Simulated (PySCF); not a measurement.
# HF/STO-3G run of ZrO (SMILES [O][Zr])

What is the energy change on altering one bond length of ZrO at HF/STO-3G? Input form: a Python script.

Program for the calculation: PySCF 2.14.0.

4 further runs of the same task are left out: 4 set aside as unsound or not needed. Runs told in other sessions of the task aren't counted.

### Step 1. The structure to begin with

The species is ZrO (2 atoms), meant as a singlet with charge 0. As SMILES, `[O][Zr]`. The bond length is the measured one.

Bond lengths: O1–Zr2 1.712 Å.

### Step 2. The energy at HF/STO-3G

Contents of run.py:

```python
from pyscf import gto, scf

mol = gto.M(
    atom='O 0.000000 0.000000 0.000000; Zr 0.000000 0.000000 1.711600',
    max_memory=1860,
    basis='sto-3g',
    charge=0,
    verbose=4,
)

mf = scf.RHF(mol)
mf.conv_tol = 1e-10
mf.kernel()
if not mf.converged:
    mf = mf.newton().run(mf.mo_coeff, mf.mo_occ)

energy = mf.e_tot
print('E = %.10f Eh' % energy)
```

Run with:

```bash
$ OMP_NUM_THREADS=1 python run.py
```

Standard output:

```text
PySCF version 2.14.0

[INPUT] num. atoms = 2
[INPUT] num. electrons = 48
[INPUT] charge = 0
[INPUT] spin (= nelec alpha-beta = 2S) = 0
[INPUT] symmetry False subgroup None
[INPUT] Mole.unit = angstrom
[INPUT] Symbol           X                Y                Z      unit          X                Y                Z       unit  Magmom
[INPUT]  1 O      0.000000000000   0.000000000000   0.000000000000 AA    0.000000000000   0.000000000000   0.000000000000 Bohr   0.0
[INPUT]  2 Zr     0.000000000000   0.000000000000   1.711600000000 AA    0.000000000000   0.000000000000   3.234455234806 Bohr   0.0

nuclear repulsion = 98.9347438036924
number of shells = 14
number of NR pGTOs = 96
number of NR cGTOs = 32
basis = sto-3g
ecp = {}

******** <class 'pyscf.scf.hf.RHF'> ********
method = RHF
initial guess = minao
damping factor = 0
level_shift factor = 0
DIIS = <class 'pyscf.scf.diis.CDIIS'>
diis_start_cycle = 1
diis_space = 8
diis_damp = 0
SCF conv_tol = 1e-10
SCF conv_tol_grad = None
SCF max_cycles = 50
direct_scf = True
direct_scf_tol = 1e-13
Set gradient conv threshold to 1e-05
Initial guess from minao.
init E= -3570.07896792269
  HOMO = -0.279449226888148  LUMO = -0.141211202944045  gap/eV = 3.76165
cycle= 1 E= -3576.46865834387  delta_E= -6.39  |g|= 0.782  |ddm|=  2.4
  HOMO = 0.0148582930244929  LUMO = 0.191527081786996  gap/eV = 4.80740
cycle= 2 E= -3576.15292063253  delta_E= 0.316  |g|= 1.47  |ddm|= 2.45
  HOMO = -0.0693879222921141  LUMO = 0.234223217233057  gap/eV = 8.26168
cycle= 3 E= -3576.71833347276  delta_E= -0.565  |g|= 0.0629  |ddm|= 1.47
  HOMO = -0.0700114775311924  LUMO = 0.236141108214759  gap/eV = 8.33084
cycle= 4 E= -3576.72144688983  delta_E= -0.00311  |g|= 0.0223  |ddm|= 0.246
  HOMO = -0.0708030436054079  LUMO = 0.236330020822776  gap/eV = 8.35752
cycle= 5 E= -3576.72233875364  delta_E= -0.000892  |g|= 0.00725  |ddm|= 0.192
  HOMO = -0.0697519785055951  LUMO = 0.237387754376281  gap/eV = 8.35770
cycle= 6 E= -3576.72246276809  delta_E= -0.000124  |g|= 0.00306  |ddm|= 0.0771
  HOMO = -0.0695765915186064  LUMO = 0.237438855927333  gap/eV = 8.35432
cycle= 7 E= -3576.72248815472  delta_E= -2.54e-05  |g|= 0.00126  |ddm|= 0.0367
  HOMO = -0.0695783502210654  LUMO = 0.237479092242282  gap/eV = 8.35546
cycle= 8 E= -3576.72249247823  delta_E= -4.32e-06  |g|= 0.000325  |ddm|= 0.0194
  HOMO = -0.0695772912428465  LUMO = 0.237457318087427  gap/eV = 8.35484
cycle= 9 E= -3576.72249253492  delta_E= -5.67e-08  |g|= 1.49e-05  |ddm|= 0.00153
  HOMO = -0.0695807337296404  LUMO = 0.237457142317517  gap/eV = 8.35493
cycle= 10 E= -3576.72249253504  delta_E= -1.18e-10  |g|= 1.94e-06  |ddm|= 6.16e-05
  HOMO = -0.0695804840093175  LUMO = 0.237457018454921  gap/eV = 8.35492
cycle= 11 E= -3576.72249253504  delta_E= -4.55e-13  |g|= 1.19e-07  |ddm|= 6.77e-06
  HOMO = -0.0695804989230451  LUMO = 0.237457026780868  gap/eV = 8.35492
Extra cycle  E= -3576.72249253504  delta_E= 1.36e-12  |g|= 4.05e-08  |ddm|= 3.28e-07
converged SCF energy = -3576.72249253504
E = -3576.7224925350 Eh
```

Run time: 0.72 s. Hardware: 1 thread of Arm Neoverse V1, shared host; peak memory 0.12 GiB.

### Step 3. The distorted shape at the same level

Contents of input.py:

```python
from pyscf import gto

mol = gto.M(
    atom='''
O      0.000000     0.000000    -0.970374
Zr     0.000000     0.000000     3.234455
''',
    verbose=3,
    max_memory=1860,
    unit='bohr',
    basis='sto-3g',
    charge=0,
)

mf = mol.RHF()
mf.conv_tol = 1e-10
mf.kernel()
if not mf.converged:
    mf = mf.newton().run(mf.mo_coeff, mf.mo_occ)

e_tot = mf.e_tot
print('E(%s) = %.9f' % ('HF', e_tot))
```

Run with:

```bash
$ OMP_NUM_THREADS=1 python input.py
```

Standard output:

```text
converged SCF energy = -3576.59131680062
E(HF) = -3576.591316801
```

Run time: 0.82 s. Hardware: 1 thread of Arm Neoverse V1, shared host; peak memory 0.12 GiB.

### Step 4. Outcome

At HF/STO-3G:

| quantity | value |
| --- | --- |
| first shape: total energy | -3576.72249 Eh |
| first shape: dipole moment | 5.33 D |
| first shape: HOMO energy | -1.89 eV |
| first shape: LUMO energy | 6.46 eV |
| first shape: HOMO–LUMO gap | 8.35 eV |
| distorted shape: total energy | -3576.59132 Eh |
| distorted shape: dipole moment | 6.85 D |
| distorted shape: HOMO energy | -2.39 eV |
| distorted shape: LUMO energy | 5.92 eV |
| distorted shape: HOMO–LUMO gap | 8.31 eV |
| energy change with the O1–Zr2 bond stretched from 1.712 to 2.225 Å | 3.569 eV |

With the O1–Zr2 bond stretched from 1.712 to 2.225 Å the energy rises by 3.57 eV (344 kJ/mol). The first shape isn't relaxed at this level, so the change isn't measured from a minimum. The minimal basis adds a large error of its own. Relativity is left out (first shape) although the molecule holds a heavy atom. Relativity is left out (distorted shape) although the molecule holds a heavy atom.
